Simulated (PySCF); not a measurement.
# C2H6Se (SMILES CC[SeH]) at MP2/ccECP-aug-cc-pVDZ (core potential)

What is the vertical ionisation energy of C2H6Se at MP2/ccECP-aug-cc-pVDZ (core potential)? The job is set up through a Python script.

The calculation is run with PySCF 2.14.0.

## 1. The molecule

The species is C2H6Se (9 atoms), meant as a singlet with charge 0. SMILES: `CC[SeH]`. The coordinates come from a PBE0-D4/def2-TZVP relaxation. This is one conformer, not always the lowest.

Bond lengths: C1–C2 1.512 Å, C2–Se3 1.958 Å, C1–H4 1.095 Å, C1–H5 1.091 Å, C1–H6 1.092 Å, C2–H7 1.092 Å, C2–H8 1.090 Å, Se3–H9 1.469 Å. Some angles: C1–C2–Se3 114.0°, C1–C2–H7 111.4°, C1–C2–H8 112.1°, Se3–C2–H7 103.6°, Se3–C2–H8 107.8°, C2–C1–H4 110.4°, C2–C1–H5 111.2°, C2–C1–H6 111.2°, C2–Se3–H9 95.0°, H7–C2–H8 107.4°.

## 2. The energy at MP2/ccECP-aug-cc-pVDZ (core potential)

Input file calc.py:

```python
from pyscf import gto, scf, mp

mol = gto.Mole()
mol.atom = '''
C     -0.462800     0.619900    -0.594700
C      0.220000    -0.651600    -0.143800
Se     1.467300    -0.399500     1.344200
H     -1.113000     0.420000    -1.452400
H      0.266900     1.377400    -0.885600
H     -1.080700     1.040500     0.201600
H      0.845200    -1.070700    -0.934700
H     -0.495600    -1.419800     0.148200
H      0.441100     0.037700     2.300200
'''
mol.max_memory = 1860
mol.basis = 'ccecp-aug-cc-pvdz'
mol.spin = 0
mol.verbose = 3
mol.ecp = 'ccecp'
mol.build()

hf = scf.RHF(mol)
hf.conv_tol = 1e-10
hf.kernel()
if not hf.converged:
    hf = hf.newton().run(hf.mo_coeff, hf.mo_occ)

pt = mp.MP2(hf).run()
etot = pt.e_tot
print('Final energy', etot)
```

On the command line:

```
$ OMP_NUM_THREADS=1 python calc.py
```

Output:

```text
converged SCF energy = -23.674107854267
E(RMP2) = -24.1030338986491  E_corr = -0.428926044382125
E(SCS-RMP2) = -24.1062370665581  E_corr = -0.432129212291172
Final energy -24.10303389864908
```

Run time: 13 s. Hardware: 1 thread of Arm Neoverse N1, shared host; peak memory 0.38 GiB.

## 3. The doublet cation

Input file input.py:

```python
from pyscf import gto, scf, mp

mol = gto.M(
    atom=[
    ('C', (-0.462800, 0.619900, -0.594700)),
    ('C', (0.220000, -0.651600, -0.143800)),
    ('Se', (1.467300, -0.399500, 1.344200)),
    ('H', (-1.113000, 0.420000, -1.452400)),
    ('H', (0.266900, 1.377400, -0.885600)),
    ('H', (-1.080700, 1.040500, 0.201600)),
    ('H', (0.845200, -1.070700, -0.934700)),
    ('H', (-0.495600, -1.419800, 0.148200)),
    ('H', (0.441100, 0.037700, 2.300200)),
],
    spin=1,
    ecp='ccecp',
    max_memory=1860,
    basis='ccecp-aug-cc-pvdz',
    verbose=3,
    charge=1,
)

mf = scf.UHF(mol)
mf.conv_tol = 1e-10
mf.kernel()
if not mf.converged:
    mf = mf.newton().run(mf.mo_coeff, mf.mo_occ)

pt = mp.MP2(mf).run()
e_tot = pt.e_tot
print(f'total energy: {e_tot:.8f} hartree')
```

On the command line:

```
$ OMP_NUM_THREADS=1 python input.py
```

Output:

```text
converged SCF energy = -23.3871740020539  <S^2> = 0.7640717  2S+1 = 2.0140225
E(UMP2) = -23.782288365085  E_corr = -0.395114363031153
E(SCS-UMP2) = -23.7869356267232  E_corr = -0.399761624669342
total energy: -23.78228837 hartree
```

It took 19 s on 1 thread of Arm Neoverse N1, shared host; peak memory 0.39 GiB.

## 4. Outcome

At MP2/ccECP-aug-cc-pVDZ (core potential):

| quantity | value |
| --- | --- |
| singlet C2H6Se: total energy | -24.10303 Eh |
| singlet C2H6Se: dipole moment (Hartree–Fock density) | 1.77 D |
| singlet C2H6Se: HOMO energy (Hartree–Fock orbitals) | -9.05 eV |
| singlet C2H6Se: LUMO energy (Hartree–Fock orbitals) | 1.20 eV |
| singlet C2H6Se: HOMO–LUMO gap (Hartree–Fock orbitals) | 10.25 eV |
| singlet C2H6Se: correlation energy | -428.9 mEh |
| doublet cation: total energy | -23.78229 Eh |
| doublet cation: HOMO energy (Hartree–Fock orbitals) (highest over α and β) | -18.11 eV |
| doublet cation: LUMO energy (Hartree–Fock orbitals) (lowest over α and β) | -6.70 eV |
| doublet cation: correlation energy | -395.1 mEh |
| doublet cation: ⟨S²⟩ of the reference determinant | 0.764 |
| vertical ionisation energy (to the doublet cation) | 8.728 eV |

In words: Removing an electron at fixed nuclei costs 8.73 eV (842 kJ/mol). Mulliken charges (singlet C2H6Se) of the mean-field density run from -1.37 on H7 to +3.84 on C1; in a basis this large or diffuse they mean little. Mulliken charges (doublet cation) of the mean-field density run from -1.25 on H7 to +3.83 on C1; in a basis this large or diffuse they mean little.
